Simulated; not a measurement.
# BFGeH5N: harmonic frequencies at the relaxed geometry, by script

At which frequencies does BFGeH5N vibrate? Aim: harmonic frequencies at the relaxed geometry, for BFGeH5N, run from a script. SMILES: N[B](F)[GeH3].

All numbers are computed with the Python package of the program. Level of theory: B3LYP/def2-SVP.

### Step 1. Starting point

Bond lengths: N1–B2 1.473 Å, B2–F3 1.418 Å, B2–Ge4 1.953 Å, N1–H5 1.069 Å, N1–H6 1.105 Å, Ge4–H7 1.578 Å, Ge4–H8 1.533 Å, Ge4–H9 1.618 Å. Angles: N1–B2–F3 118.2°, N1–B2–Ge4 123.4°, F3–B2–Ge4 118.4°, B2–N1–H5 109.4°, B2–N1–H6 108.9°, H5–N1–H6 102.2°, B2–Ge4–H7 109.7°, B2–Ge4–H8 111.6°, B2–Ge4–H9 110.8°, H7–Ge4–H8 108.6°, H7–Ge4–H9 106.8°, H8–Ge4–H9 109.1°.

The script holds or builds the structure itself.

### Step 2. The script

The input, freq_bfgeh5n.py:

```python
"""Vibrations of BFGeH5N."""

import dft as az
import numpy as np


def main() -> None:
    mol = (
        az.Crystal.molecule()
        .atom("N", (0.6948, 1.5574, -0.4015))
        .atom("B", (0.822, 0.1205, -0.1012))
        .atom("F", (2.0986, -0.4811, -0.2342))
        .atom("Ge", (-0.6715, -0.991, 0.4904))
        .atom("H", (0.8795, 1.7212, -1.4417))
        .atom("H", (-0.366, 1.8506, -0.3033))
        .atom("H", (-1.8047, -0.9887, -0.608))
        .atom("H", (-0.2349, -2.4395, 0.7384))
        .atom("H", (-1.3293, -0.3958, 1.8439))
    )

    calculation = mol.calculation().basis(gaussian="def2-SVP").functional("b3lyp")
    symbols = [site.symbol for site in mol.cartesian_sites]
    start = np.array([site.position_ang for site in mol.cartesian_sites], dtype=float)
    report = calculation.relax(force_tolerance=0.003).run(threads=1, pin="off").report
    end = np.array(report["positions_ang"])

    print("bond        before    after (A)")
    for i, j in [(0, 1), (0, 4), (0, 5), (1, 2), (1, 3), (3, 6), (3, 7), (3, 8)]:
        d0, d1 = (np.linalg.norm(xyz[i] - xyz[j]) for xyz in (start, end))
        print(f"{symbols[i]}{i}-{symbols[j]}{j}".ljust(10), f"{d0:8.4f} {d1:8.4f}")

    # same settings at the minimum
    minimum = az.Crystal.molecule()
    for symbol, xyz in zip(symbols, end):
        minimum = minimum.atom(symbol, xyz.tolist())
    vibrating = (
        minimum.calculation()
        .basis(gaussian="def2-SVP")
        .functional("b3lyp")
        .phonons(temperatures=(100, 500, 100))
    )
    vib = vibrating.run(threads=1, pin="off").report["vibrations"]
    sums = vib["harmonic_sums"]
    modes = [m["omega_inv_cm"] for m in sums["modes_at_gamma"] if m["rigid_motion"] == "no"]
    print("frequencies (1/cm):", " ".join(f"{w:.0f}" for w in modes))
    print("imaginary modes:", sum(w < 0 for w in modes), " zero-point energy:", round(sums["zero_point_energy_ev"], 4), "eV")
    print("T (K)   F_vib (eV)   S_vib (meV/K)   C_vib (meV/K)")
    for row in zip(sums["temperatures_k"], sums["vibrational_free_energy_ev"], vib["entropy_ev_per_k"], vib["heat_capacity_ev_per_k"]):
        print(f"{row[0]:6.1f} {row[1]:11.4f} {1000 * row[2]:13.4f} {1000 * row[3]:15.4f}")


if __name__ == "__main__":
    main()
```

### Step 3. The input behind the calls

The package turns the script's settings into the engine's input (first run):

```yaml
crystal:
  periodic: [false, false, false]
  atoms:
    - { symbol: "N", position_ang: [0.6948, 1.5574, -0.4015] }
    - { symbol: B, position_ang: [0.822, 0.1205, -0.1012] }
    - { symbol: F, position_ang: [2.0986, -0.4811, -0.2342] }
    - { symbol: Ge, position_ang: [-0.6715, -0.991, 0.4904] }
    - { symbol: H, position_ang: [0.8795, 1.7212, -1.4417] }
    - { symbol: H, position_ang: [-0.366, 1.8506, -0.3033] }
    - { symbol: H, position_ang: [-1.8047, -0.9887, -0.608] }
    - { symbol: H, position_ang: [-0.2349, -2.4395, 0.7384] }
    - { symbol: H, position_ang: [-1.3293, -0.3958, 1.8439] }
basis:
  gaussian:
    orbitals: def2-SVP
hamiltonian:
  xc: b3lyp
relax:
  f_tol: 0.003
```

### Step 4. Running it

Launch:

```sh
> python freq_bfgeh5n.py
```

The log of the run:

```text
bond        before    after (A)
N0-B1        1.4734   1.3946
N0-H4        1.0691   1.0163
N0-H5        1.1049   1.0119
B1-F2        1.4175   1.3443
B1-Ge3       1.9534   2.0869
Ge3-H6       1.5782   1.5460
Ge3-H7       1.5331   1.5460
Ge3-H8       1.6183   1.5494
frequencies (1/cm): 75 185 285 324 505 523 533 581 637 826 889 893 894 1226 1387 1589 2097 2112 2113 3572 3691
imaginary modes: 0  zero-point energy: 1.5459 eV
T (K)   F_vib (eV)   S_vib (meV/K)   C_vib (meV/K)
 100.0      1.5414        0.1213          0.1812
 200.0      1.5195        0.3237          0.4358
 300.0      1.4761        0.5460          0.6681
 400.0      1.4105        0.7642          0.8495
 500.0      1.3237        0.9695          0.9910
```

Run time: 6 min. Hardware: 1 thread of Intel Xeon Platinum 8259CL at 2.50GHz (Skylake/Cascade Lake), shared host; peak memory 0.3 GiB.

### Step 5. What changed from run to run

The engine's inputs for the other runs:

Run 2, against run 1:

```diff
@@ -4,9 +4,9 @@
-    - { symbol: "N", position_ang: [0.6948, 1.5574, -0.4015] }
-    - { symbol: B, position_ang: [0.822, 0.1205, -0.1012] }
-    - { symbol: F, position_ang: [2.0986, -0.4811, -0.2342] }
-    - { symbol: Ge, position_ang: [-0.6715, -0.991, 0.4904] }
-    - { symbol: H, position_ang: [0.8795, 1.7212, -1.4417] }
-    - { symbol: H, position_ang: [-0.366, 1.8506, -0.3033] }
-    - { symbol: H, position_ang: [-1.8047, -0.9887, -0.608] }
-    - { symbol: H, position_ang: [-0.2349, -2.4395, 0.7384] }
-    - { symbol: H, position_ang: [-1.3293, -0.3958, 1.8439] }
+    - { symbol: "N", position_ang: [0.6865882816922512, 1.4888116090631323, -0.3816716081038091] }
+    - { symbol: B, position_ang: [0.664051822966583, 0.09802479045952665, -0.48246554312912643] }
+    - { symbol: F, position_ang: [1.6022671299034157, -0.502659633424864, -1.2348465705110518] }
+    - { symbol: Ge, position_ang: [-0.770092778501438, -1.063513075921414, 0.491797607391153] }
+    - { symbol: H, position_ang: [1.3845299222666079, 2.0554588667045923, -0.8556011847919847] }
+    - { symbol: H, position_ang: [0.0182401225899353, 2.018606453385084, 0.16295842079765868] }
+    - { symbol: H, position_ang: [-1.6125865373076473, -1.8950468149519435, -0.5025794160836431] }
+    - { symbol: H, position_ang: [-0.12870792846967524, -2.0614669208077796, 1.4831435153273922] }
+    - { symbol: H, position_ang: [-1.755790035140033, -0.18461527450633378, 1.3020647791034112] }
@@ -18,2 +18,5 @@
-relax:
-  f_tol: 0.003
+phonons:
+  temperatures:
+    t_min: 100.0
+    t_max: 500.0
+    t_step: 100.0
```

Lines on the test bed's own set-up are left out of the output.

A comment line of the script is reworded here; the code is as run.

### Step 6. The engine's runs

From the records of these 2 runs:

```csv
run,kind of run,energy from run 1 (eV),SCF cycles in all,CPU time (s)
1,relaxation,0.0000,193,150
2,phonons,0.0000,333,210
```

### Step 7. Path of the relaxation of run 1

The steps of the relaxation:

| step | E - E(step 1) (eV) | largest force component (eV/Å) |
| --- | --- | --- |
| 1 | 0.0000 | 3.5377 |
| 2 | -0.5735 | 1.8552 |
| 3 | -0.8039 | 1.3261 |
| 4 | -0.9125 | 1.3268 |
| 5 | -0.9991 | 0.5012 |
| 6 | -0.9986 | 0.4656 |
| 7 | -1.0096 | 0.0338 |
| 8 | -1.0112 | 0.0132 |
| 9 | -1.0117 | 0.0281 |
| 10 | -1.0091 | 0.3875 |
| 11 | -1.0120 | 0.1490 |
| 12 | -1.0169 | 0.1851 |
| 13 | -1.0187 | 0.2378 |
| 14 | -1.0214 | 0.2260 |
| 15 | -1.0249 | 0.2363 |
| 16 | -1.0277 | 0.1833 |
| 17 | -1.0235 | 0.4731 |
| 18 | -1.0321 | 0.0761 |
| 19 | -1.0336 | 0.0213 |
| 20 | -1.0347 | 0.0394 |
| 21 | -1.0349 | 0.0276 |
| 22 | -1.0350 | 0.0104 |
| 23 | -1.0351 | 0.0085 |
| 24 | -1.0351 | 0.0040 |
| 25 | -1.0351 | 0.0003 |

Step 1 is the start. Steps 6, 10, 17 were tried and not accepted.

Before: Bond lengths: N1–B2 1.473 Å, B2–F3 1.418 Å, B2–Ge4 1.953 Å, N1–H5 1.069 Å, N1–H6 1.105 Å, Ge4–H7 1.578 Å, Ge4–H8 1.533 Å, Ge4–H9 1.618 Å. Angles: N1–B2–F3 118.2°, N1–B2–Ge4 123.4°, F3–B2–Ge4 118.4°, B2–N1–H5 109.4°, B2–N1–H6 108.9°, H5–N1–H6 102.2°, B2–Ge4–H7 109.7°, B2–Ge4–H8 111.6°, B2–Ge4–H9 110.8°, H7–Ge4–H8 108.6°, H7–Ge4–H9 106.8°, H8–Ge4–H9 109.1°.

After: Bond lengths: N1–B2 1.395 Å, B2–F3 1.344 Å, B2–Ge4 2.087 Å, N1–H5 1.016 Å, N1–H6 1.012 Å, Ge4–H7 1.546 Å, Ge4–H8 1.546 Å, Ge4–H9 1.549 Å. Angles: N1–B2–F3 118.3°, N1–B2–Ge4 122.2°, F3–B2–Ge4 119.5°, B2–N1–H5 122.2°, B2–N1–H6 123.4°, H5–N1–H6 114.4°, B2–Ge4–H7 111.9°, B2–Ge4–H8 111.9°, B2–Ge4–H9 111.4°, H7–Ge4–H8 106.9°, H7–Ge4–H9 107.1°, H8–Ge4–H9 107.1°.

### Step 8. Harmonic frequencies

Frequencies (cm⁻¹; negative: imaginary): 75, 185, 285, 324, 505, 523, 533, 581, 637, 826, 889, 893, 894, 1226, 1387, 1589, 2097, 2112, 2113, 3572, 3691.

### Step 9. What came out

| quantity | value |
| --- | --- |
| runs compared | 2 |
| moves of the relaxation of run 1 | 21 |
| energy gained in run 1 | 1.035 eV |
| last largest force component of run 1 | 0.0003 eV/Å |
| highest frequency | 3691 cm⁻¹ |
| imaginary modes | 0 |
| zero-point energy | 1.546 eV |

**Reading.** Run 1: After 21 moves the largest shift is 1.117 Å, of atom 3 (F). So large a move can change the bonding: the results belong to the relaxed structure. All frequencies are real, so the geometry is a minimum. The values are harmonic; measured fundamentals also hold anharmonic shifts, mostly downward for stretches. The frequencies are harmonic and unscaled, in a modest basis. The result belongs to the one conformer reached from this start, and soft torsions count as harmonic oscillators. b3lyp holds the VWN-RPA fit, as in Gaussian; the form of ORCA and Turbomole is b3lyp5.
